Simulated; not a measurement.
**HfNb2F: further runs on a relaxed guess**

This session takes a relaxed cell of HfNb2F and sets out to see whether it has a gap, which orbitals make up the states near it and how charge is shared.

Computed with an electronic-structure code (DFT PBE, scalar-relativistic, plane waves, PAW, unless a step's input says otherwise).

2 further runs of the same task are left out: 1 that didn't finish, 1 set aside as unsound or not needed.

**1. The system as given**

It takes space group P6/mmm (No. 191, hexagonal). The conventional cell has a = 6.712 Å, b = 6.712 Å, c = 7.654 Å, α = 90.00°, β = 90.00°, γ = 120.00°. Around Hf (site symmetry 6mm) lie 1 Nb at 2.39 Å. Nb (site symmetry mmm) is surrounded by 2 F at 1.94 Å. Nb (site symmetry 6/mmm) is surrounded by 2 Hf at 2.39 Å. F (site symmetry -6m2) has 3 Nb at 1.94 Å as nearest neighbours.

Coordinates:

```cif
data_structure
_symmetry_space_group_name_H-M 'P6/mmm'
_symmetry_Int_Tables_number 191
_cell_length_a 6.7123
_cell_length_b 6.7123
_cell_length_c 7.6542
_cell_angle_alpha 90.000
_cell_angle_beta 90.000
_cell_angle_gamma 120.000
_cell_volume 298.66
loop_
_atom_site_label
_atom_site_type_symbol
_atom_site_symmetry_multiplicity
_atom_site_Wyckoff_symbol
_atom_site_fract_x
_atom_site_fract_y
_atom_site_fract_z
_atom_site_occupancy
Hf1 Hf 2 e 0.00000 0.00000 0.31214 1
Nb1 Nb 3 f 0.50000 0.00000 0.00000 1
Nb2 Nb 1 a 0.00000 0.00000 0.00000 1
F1 F 2 c 0.33333 0.66667 0.00000 1
```

It is the end of an earlier relaxation with the same method, from a generated guess; it is a trial structure. At a tolerance of 0.05 Å it has space group P6/mmm (No. 191); it has 37.33 Å³/atom, an uncorrected energy of +1.51 eV/atom over the elements.

**2. Electronic structure at the relaxed geometry**

File input.yaml:

```yaml
crystal:
  lattice:
    - [6.7123209494, 0.0, 0.0]
    - [-3.3561604747, 5.8130404606, 0.0]
    - [0.0, 0.0, 7.6542449652]
  atoms:
    - { symbol: Hf, position: [0.0, 0.0, 0.3121367239] }
    - { symbol: Hf, position: [0.0, 0.0, 0.6878632761] }
    - { symbol: Nb, position: [0.5, 0.0, 0.0] }
    - { symbol: Nb, position: [0.0, 0.5, 0.0] }
    - { symbol: Nb, position: [0.5, 0.5, 0.0] }
    - { symbol: Nb, position: [0.0, 0.0, 0.0] }
    - { symbol: F, position: [0.3333333333, 0.6666666667, 0.0] }
    - { symbol: F, position: [0.6666666667, 0.3333333333, 0.0] }
basis:
  ecutwfc: 420
kpoints:
  mp_grid: { grid: [6, 6, 6] }
  band_path:
    path:
      - [[0.0, 0.0, 0.0], [0.5, 0.0, 0.0], [0.33333333, 0.33333333, 0.0], [0.0, 0.0, 0.0], [0.0, 0.0, 0.5], [0.5, 0.0, 0.5], [0.33333333, 0.33333333, 0.5], [0.0, 0.0, 0.5]]
      - [[0.5, 0.0, 0.5], [0.5, 0.0, 0.0]]
      - [[0.33333333, 0.33333333, 0.5], [0.33333333, 0.33333333, 0.0]]
    npoints: 14
hamiltonian:
  xc: pbe
scf:
  occupations: { method: gaussian, width: 0.1 }
  n_extra_bands: 20
output:
  forces: true
  stress: true
  eigenvalues: true
  populations: true
  dos: { projected: true, de: 0.02, nscf_kmesh: { grid: [8, 8, 8] } }
  bader: true
  write_density: true
  write_potential: true
  elf: true
  volumetric_format: npy
```

The run is started by

```console
$ dft run input.yaml --threads 1 --pin off --max-ram 2560MiB --backend cpu --events-out ev --progress --plain --runs-dir out
```

Standard output, shortened:

```text
Warning: RAYON_NUM_THREADS=1 ignored (pool sized by the plan → 1); use --threads N
scf.n_extra_bands = 20 over 59 filled bands (N_el = 118.0): the run solves 79 bands
[...]
Pseudopotentials: kind: paw
Pseudopotential: Hf, paw, valence charge 26, recommended cutoff 420 eV (normal), Hf.paw
Pseudopotential: Nb, paw, valence charge 13, recommended cutoff 420 eV (normal), Nb.paw
Pseudopotential: F, paw, valence charge 7, recommended cutoff 420 eV (normal), F.paw
Functional definition: PBE
[...]
Crystal: 8 atoms, lattice volume = 298.661 Å³
Basis set: ecut = 420 eV, 5821 PW (Γ), exchange–correlation on 90×90×108 points (8 copies of the dense FFT grid, shifted against one another)
Bands: 79, of which v1, the nominal top of the filled ones, is band 59 counted from 1 (58 counted from 0)
Symmetry: 24 space group operations
Space group: P6/mmm (ITA 191), of the structure as read, at distance tolerance 6.7e-5 Å
k-points: 28 of 216
[...]
SCF iter   1: F=—  HF=-51252.297838 eV  |F-HF|=—  |Δ(HF+E_count)|=         —  Δρ=3.41e-2  dr2=1.98e1  ethr=1.77e-3  ⟨swp⟩=5.4  Hψ=8021  notcnv=0  defer=1
[...]
SCF iter  12: F=-51251.015757 eV  HF=-51251.015757 eV  |F-HF|=2.54e-9  |Δ(HF+E_count)|=   1.36e-7  Δρ=1.84e-6  dr2=1.68e-8  ethr=8.47e-11  ⟨swp⟩=17.0  Hψ=14721  notcnv=0
[...]
NSCF: frozen V_eff on 129 k-points
NSCF: frozen V_eff on 50 k-points
SCF converged after 12 iterations
Free energy (F): -51251.015757 eV
[...]
E sigma→0 (E₀):  -51250.969293 eV
Entropy (-TS):   -0.092928 eV (-11.616 meV/atom)
Fermi energy:    6.083347 eV
[...]
--- Forces (eV/Å), atoms counted from 1 ---
  atom   1  Hf    -0.00000000     0.00000000    -0.00057070
  atom   2  Hf     0.00000000     0.00000000     0.00057070
  atom   3  Nb     0.00000000    -0.00000000     0.00000000
  atom   4  Nb     0.00000000    -0.00000000     0.00000000
  atom   5  Nb     0.00000000     0.00000000     0.00000000
  atom   6  Nb     0.00000000    -0.00000000     0.00000000
  atom   7  F     -0.00000000     0.00000000    -0.00000000
  atom   8  F     -0.00000000    -0.00000000     0.00000000
[...]
--- Stress (GPa, compression-positive) ---
       -0.002414      -0.000000       0.000000
        0.000000      -0.002414      -0.000000
        0.000000      -0.000000       0.002664
  P = ⅓ Tr σ = -0.0007 GPa (-0.007 kbar)
--- Band table (eV; the first three rows and the last of 28) ---
[...]
--- Löwdin populations: 8 sites ---
  site symbol       q [e]
     0     Hf     25.7519
     1     Hf     25.7519
     2     Nb     12.7884
     3     Nb     12.7884
     4     Nb     12.7884
     5     Nb     13.2504
     6      F      7.2049
     7      F      7.2049
  spilling = 0.003990 (of n_electrons = 118.000000)
--- Bader charges: 8 sites ---
  site symbol  charge [e]  shift [e]
     0     Hf      0.2897     0.0004
     1     Hf      0.2897     0.0004
     2     Nb      0.6199     0.0015
     3     Nb      0.6200     0.0015
     4     Nb      0.6199     0.0015
     5     Nb     -0.6720     0.0009
     6      F     -0.8835     0.0023
     7      F     -0.8835     0.0023
  estimated error of the sums over rays = 6.6e-4 e
```

Wall time 2 min (1 thread of AMD EPYC 9R45 (Zen 5), shared host); peak memory 1.7 GiB.

Per atom:

```
atom  Löwdin electrons  Bader charge (e)  Bader volume (Å³)
 Hf1             25.75             +0.29               49.6
 Hf2             25.75             +0.29               49.6
 Nb3             12.79             +0.62               36.4
 Nb4             12.79             +0.62               36.4
 Nb5             12.79             +0.62               36.4
 Nb6             13.25             -0.67               31.2
  F7              7.20             -0.88               12.6
  F8              7.20             -0.88               12.6
```

The Löwdin counts miss 0.47 of the 118 electrons, which the atomic orbitals do not span, so they are no charges.

From bands.tsv, the levels nearest the Fermi level at the path's corners, in eV from the Fermi level:

```
point  band 57  band 58  band 59  band 60  band 61  band 62  band 63  band 64
    Γ     0.04     0.04     0.07     0.07     0.46     0.73     0.73     0.89
    M    -0.48    -0.28    -0.24    -0.03     0.20     0.34     0.35     0.40
    K    -0.45    -0.26    -0.13    -0.01    -0.01     0.09     0.14     0.14
    Γ     0.04     0.04     0.07     0.07     0.46     0.73     0.73     0.89
    A     0.02     0.18     0.18     0.39     0.39     0.58     0.58     0.66
    L    -0.43    -0.33    -0.24    -0.13     0.02     0.08     0.18     0.29
    H    -0.26    -0.26    -0.26    -0.17    -0.17     0.09     0.18     0.18
    A     0.02     0.18     0.18     0.39     0.39     0.58     0.58     0.66
    L    -0.43    -0.33    -0.24    -0.13     0.02     0.08     0.18     0.29
    M    -0.48    -0.28    -0.24    -0.03     0.20     0.34     0.35     0.40
    H    -0.26    -0.26    -0.26    -0.17    -0.17     0.09     0.18     0.18
    K    -0.45    -0.26    -0.13    -0.01    -0.01     0.09     0.14     0.14
```

Counts of states by energy window (eV from the Fermi level), total and by projection:

| from | to | total | Hf 6s | Hf 5d | Nb 5s | Nb 4d |
| --- | --- | --- | --- | --- | --- | --- |
| -8 | -7 | 0.00 | 0.00 | 0.00 | 0.00 | 0.00 |
| -7 | -6 | 0.00 | 0.00 | 0.00 | 0.00 | 0.00 |
| -6 | -5 | 0.00 | 0.00 | 0.00 | 0.00 | 0.00 |
| -5 | -4 | 0.06 | 0.02 | 0.00 | 0.03 | 0.01 |
| -4 | -3 | 1.77 | 0.63 | 0.10 | 0.75 | 0.21 |
| -3 | -2 | 3.63 | 0.70 | 0.53 | 0.72 | 1.59 |
| -2 | -1 | 8.36 | 0.45 | 1.88 | 0.76 | 5.08 |
| -1 | 0 | 12.06 | 0.33 | 2.70 | 0.78 | 7.77 |
| 0 | 1 | 15.86 | 0.43 | 3.50 | 0.51 | 10.30 |
| 1 | 2 | 11.69 | 0.57 | 4.84 | 0.41 | 5.04 |
| 2 | 3 | 6.24 | 0.04 | 2.88 | 0.24 | 1.95 |

The solved bands begin to run out at 3.5 eV, so nothing above is shown.

Below -8 eV lie 92 or so more states.

Density in a lattice plane of the grid's cell (edges 6.71 and 6.71 Å, at 0.000 of the third edge), which holds Nb and F.

Ten even steps from ' ' (0.14 e/Å³) to '@' (12.61 e/Å³):
```
----..            ..--==----..            ..--==
::                ..::::::..              ..::::
                                                
                                                
                ::--::                          
            ..==%%##--                          
            ::%%@@++..                          
::::::..    ::==--..  ..::::::..              ..
--==--..            ..--------..            ..--
----::..          ..::------::..          ..::--
----..            ..--------..            ..--==
::..              ..::::::..  ..--==::    ..::::
                            ..++@@%%::          
                            --##%%==..          
                            ::--::              
                                                
                                                
::::::..              ..::::::..                
--==--..            ..----==--..            ..--
----::            ..::------::..            ::--
```
Columns run along the first of these edges and rows up along the second, over one cell in 24 and 20 even steps from the bottom left corner. Atoms in the plane (fractional): Nb at (0.50, 0.00), Nb at (1.00, 0.50), Nb at (0.50, 0.50), Nb at (0.00, 0.00), F at (0.33, 0.67), F at (0.67, 0.33).

ELF in the same plane.

Ten even steps from '0' (0.04) to '9' (0.79):
```
697213324897698434313897
962135324899973345213899
311465311233212465212465
124653113553112565311111
334321379997212343332223
222202897897112222455553
467415976992267532466532
999726999834999852343247
669724885259669841111389
059611211695059611211695
698311114896695258842796
974234325899943899962799
423566423576229967951476
235555422221179879820222
332223334321279997312343
111111356521135531135642
356421256421233211356411
999831254337999842353126
679831343489679842331279
059721323795059732312795
```
Columns run along the first of these edges and rows up along the second, over one cell in 24 and 20 even steps from the bottom left corner. Atoms in the plane (fractional): Nb at (0.50, 0.00), Nb at (1.00, 0.50), Nb at (0.50, 0.50), Nb at (0.00, 0.00), F at (0.33, 0.67), F at (0.67, 0.33).

Both are smooth fields of the valence electrons: close to the nuclei they are not physical.

Maxima of ELF outside the ion cores: 0.82 in the shell around F, 0.6 Å from F; 0.56 between the atoms, 1.9 Å from Nb.

**3. Changing settings: ecutwfc 700 eV, accuracy medium**

File input.yaml:

```yaml
crystal:
  lattice:
    - [6.7123209494, 0.0, 0.0]
    - [-3.3561604747, 5.8130404606, 0.0]
    - [0.0, 0.0, 7.6542449652]
  atoms:
    - { symbol: Hf, position: [0.0, 0.0, 0.3121367239] }
    - { symbol: Hf, position: [0.0, 0.0, 0.6878632761] }
    - { symbol: Nb, position: [0.5, 0.0, 0.0] }
    - { symbol: Nb, position: [0.0, 0.5, 0.0] }
    - { symbol: Nb, position: [0.5, 0.5, 0.0] }
    - { symbol: Nb, position: [0.0, 0.0, 0.0] }
    - { symbol: F, position: [0.3333333333, 0.6666666667, 0.0] }
    - { symbol: F, position: [0.6666666667, 0.3333333333, 0.0] }
basis:
  ecutwfc: "700 eV"
kpoints:
  mp_grid: { grid: [6, 6, 6] }
hamiltonian:
  xc: pbe
scf:
  occupations: { method: gaussian, width: 0.1 }
output:
  forces: true
  eigenvalues: true
  stress: true
accuracy: medium
```

The run is started by

```console
$ dft run input.yaml --threads 1 --pin off --max-ram 2560MiB --backend cpu --events-out ev --progress --plain --runs-dir out
```

Standard output, shortened:

```text
Warning: RAYON_NUM_THREADS=1 ignored (pool sized by the plan → 1); use --threads N
[...]
[... 5 set-up lines as earlier in the session ...]
[...]
Crystal: 8 atoms, lattice volume = 298.661 Å³
Basis set: ecut = 700 eV, 12555 PW (Γ), exchange–correlation on 120×120×144 points (8 copies of the dense FFT grid, shifted against one another)
Bands: 71, of which v1, the nominal top of the filled ones, is band 59 counted from 1 (58 counted from 0)
[... 2 set-up lines as earlier in the session ...]
k-points: 28 of 216
[...]
SCF converged after 12 iterations
Free energy (F): -51251.033238 eV
[...]
E sigma→0 (E₀):  -51250.986770 eV
Entropy (-TS):   -0.092935 eV (-11.617 meV/atom)
Fermi energy:    6.083337 eV
[...]
--- Forces (eV/Å), atoms counted from 1 ---
  atom   1  Hf    -0.00000000     0.00000000    -0.00359545
  atom   2  Hf     0.00000000    -0.00000000     0.00359545
  atom   3  Nb     0.00000000    -0.00000000     0.00000000
  atom   4  Nb     0.00000000     0.00000000     0.00000000
  atom   5  Nb     0.00000000     0.00000000     0.00000000
  atom   6  Nb     0.00000000    -0.00000000     0.00000000
  atom   7  F      0.00000000     0.00000000    -0.00000000
  atom   8  F      0.00000000    -0.00000000     0.00000000
[...]
--- Stress (GPa, compression-positive) ---
       -0.007964      -0.000000       0.000000
        0.000000      -0.007964      -0.000000
        0.000000      -0.000000      -0.002569
  P = ⅓ Tr σ = -0.0062 GPa (-0.062 kbar)
--- Band table (eV; the first three rows and the last of 28) ---
[...]
```

Run time: 30 s. Hardware: 1 thread of AMD EPYC 9R45 (Zen 5), shared host; peak memory 1.4 GiB.

```
    run     ending  energy change  pressure (GPa)  gap (eV)  force (eV/Å)  cycles   time
 step 2  converged              0             0.0      0.00          0.00      12  2 min
variant  converged  -2.2 meV/atom             0.0      0.00          0.00      12   30 s
```

Changing the cutoff and accuracy level moves the energy by -2.2 meV/atom.

**4. What came out**

| quantity | value |
| --- | --- |
| gap | none (metal) |
| states at the Fermi level | 19.01 per eV per cell |
| Bader charges | Hf +0.29, Nb -0.67 to +0.62, F -0.88 e |

In words: It comes out metallic. Of the projected weight within 0.25 eV of the Fermi level, the largest part is Nb 4d (70 %). Charge transfer between the atoms is moderate (Bader charges up to 0.9 e). Spin-orbit coupling is left out, which matters for the bands of Hf. Spin polarisation is off in the runs that give these values; a magnetic solution could lie lower.
